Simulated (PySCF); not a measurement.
# From one method to the next for GaF3

What do other methods print for GaF3?

Computed with PySCF 2.14.0. Level: method and basis as typed in the scripts.

3 further runs of the same task are left out: 3 that didn't finish. Runs told in other sessions of the task aren't counted.

## (1) The starting structure

GaF3: 4 atoms, charge 0, spin multiplicity 1.

Bond lengths: Ga1–F2 1.724 Å, Ga1–F3 1.724 Å, Ga1–F4 1.724 Å. Angles: F2–Ga1–F3 120.0°, F2–Ga1–F4 120.0°, F3–Ga1–F4 120.0°.

As a file:

```
Ga    0.0000    0.0000    0.0000
F     1.7243    0.0000    0.0000
F    -0.8621    1.4933    0.0000
F    -0.8622   -1.4933    0.0000
```

## (2) The base run

File input.py:

```python
from pyscf import gto, dft

mol = gto.M(
    atom='Ga 0 0 0; F 1.7243 0 0; F -0.8621 1.4933 0; F -0.8622 -1.4933 0',
    basis='sbkjc',
    ecp={'Ga': 'sbkjc', 'F': 'sbkjc'},
    charge=0,
    spin=0,
    verbose=3,
)
mf = dft.UKS(mol, xc='b3lyp')
mf.kernel()
mf.dip_moment()
print('orbital energies (hartree):', [e[max(0, n-3):n+3].round(4) for e, n in zip(mf.mo_energy, mol.nelec)])
```

The run is started by

```bash
> OMP_NUM_THREADS=1 python input.py
```

The log of the run:

```text
converged SCF energy = -331.01656892054  <S^2> = -7.1054274e-15  2S+1 = 1
Dipole moment(X, Y, Z, Debye):  0.00003,  0.00004, -0.00000
orbital energies (hartree): [array([-0.425 , -0.425 , -0.4206, -0.115 , -0.0518,  0.0683]), array([-0.425 , -0.425 , -0.4206, -0.115 , -0.0518,  0.0683])]
```

Wall time 9 s (1 thread of Arm Neoverse N1, shared host); peak memory 0.26 GiB.

In short: E(SCF) = -331.016569 Eh, μ = 0.00 D.

## (3) O3lyp

Run 1 changes functional: b3lyp → o3lyp.

Edit input.py of step 2 so:

```diff
@@ -10,3 +10,3 @@
 )
-mf = dft.UKS(mol, xc='b3lyp')
+mf = dft.UKS(mol, xc='o3lyp')
 mf.kernel()
```

The run is started by

```bash
> OMP_NUM_THREADS=1 python input.py
```

The log of the run:

```text
converged SCF energy = -331.412523463427  <S^2> = 0  2S+1 = 1
Dipole moment(X, Y, Z, Debye):  0.00002,  0.00000, -0.00000
orbital energies (hartree): [array([-0.3952, -0.3952, -0.3889, -0.1158, -0.0515,  0.0617]), array([-0.3952, -0.3952, -0.3889, -0.1158, -0.0515,  0.0617])]
```

Run time: 8.9 s. Hardware: 1 thread of Arm Neoverse N1, shared host.

This run: E(SCF) = -331.412523 Eh, μ = 0.00 D.

## (4) NEVPT2 (ROHF)

Run 2 changes step after the SCF: none → nevpt2; SCF type: UKS → ROHF; functional: b3lyp → none (Hartree–Fock); active space: none → 6 electrons in 6 orbitals.

File input.py:

```python
from pyscf import gto, scf, mcscf, mrpt

mol = gto.M(
    atom='Ga 0 0 0; F 1.7243 0 0; F -0.8621 1.4933 0; F -0.8622 -1.4933 0',
    basis='sbkjc',
    ecp={'Ga': 'sbkjc', 'F': 'sbkjc'},
    charge=0,
    spin=0,
    verbose=3,
)
mf = scf.ROHF(mol)
mf.kernel()
mc = mcscf.CASSCF(mf, 6, 6)
mc.kernel()
mc.analyze()
mrpt.NEVPT(mc).kernel()
mf.dip_moment()
print('orbital energies (hartree):', mf.mo_energy[..., max(0, mol.nelec[1]-3):mol.nelec[0]+3].round(4))
```

The run is started by

```bash
> OMP_NUM_THREADS=1 python input.py
```

The log of the run:

```text
converged SCF energy = -328.841305352528
CASSCF energy = -328.932200949125
CASCI E = -328.932200949125  E(CI) = -15.2331587822081  S^2 = 0.0000000
Sr    (-1)',   E = -0.00112477422908
Si    (+1)',   E = -0.00033431571850
Sijrs (0)  ,   E = -0.53808565986754
Sijr  (+1) ,   E = -0.02431742157271
Srsi  (-1) ,   E = -0.00953333556497
Srs   (-2) ,   E = -0.00247861891739
Sij   (+2) ,   E = -0.00134091330126
Sir   (0)' ,   E = -0.01936593337391
Nevpt2 Energy = -0.596580972545365
Dipole moment(X, Y, Z, Debye):  0.00001,  0.00004,  0.00000
orbital energies (hartree): [-0.6393 -0.6344 -0.6344  0.028   0.0635  0.1819]
```

Run time: 24 s. Hardware: 1 thread of Arm Neoverse N1, shared host.

This run: E(SCF) = -328.841305 Eh, E(CAS) − E(SCF) = -0.09090 Eh, NEVPT2 = -0.59658 Eh, μ = 0.00 D (of the SCF density).

## (5) Side by side

```csv
run,E(SCF) (hartree),from base (eV),SCF dipole (D),after the SCF
base,-331.016569,0,0.00,n/a
o3lyp,-331.412523,not comparable,0.00,n/a
NEVPT2 (ROHF),-328.841305,not comparable,0.00,"NEVPT2 correlation -18.707 eV (from the SCF energy, the CASSCF gain included)"
```

Wall time on 1 thread of Arm Neoverse N1, shared host, start-up included: base 9 s; o3lyp 8.9 s; NEVPT2 (ROHF) 24 s.

In words: Total energies of different functionals can't be compared with each other; differences within one functional can.
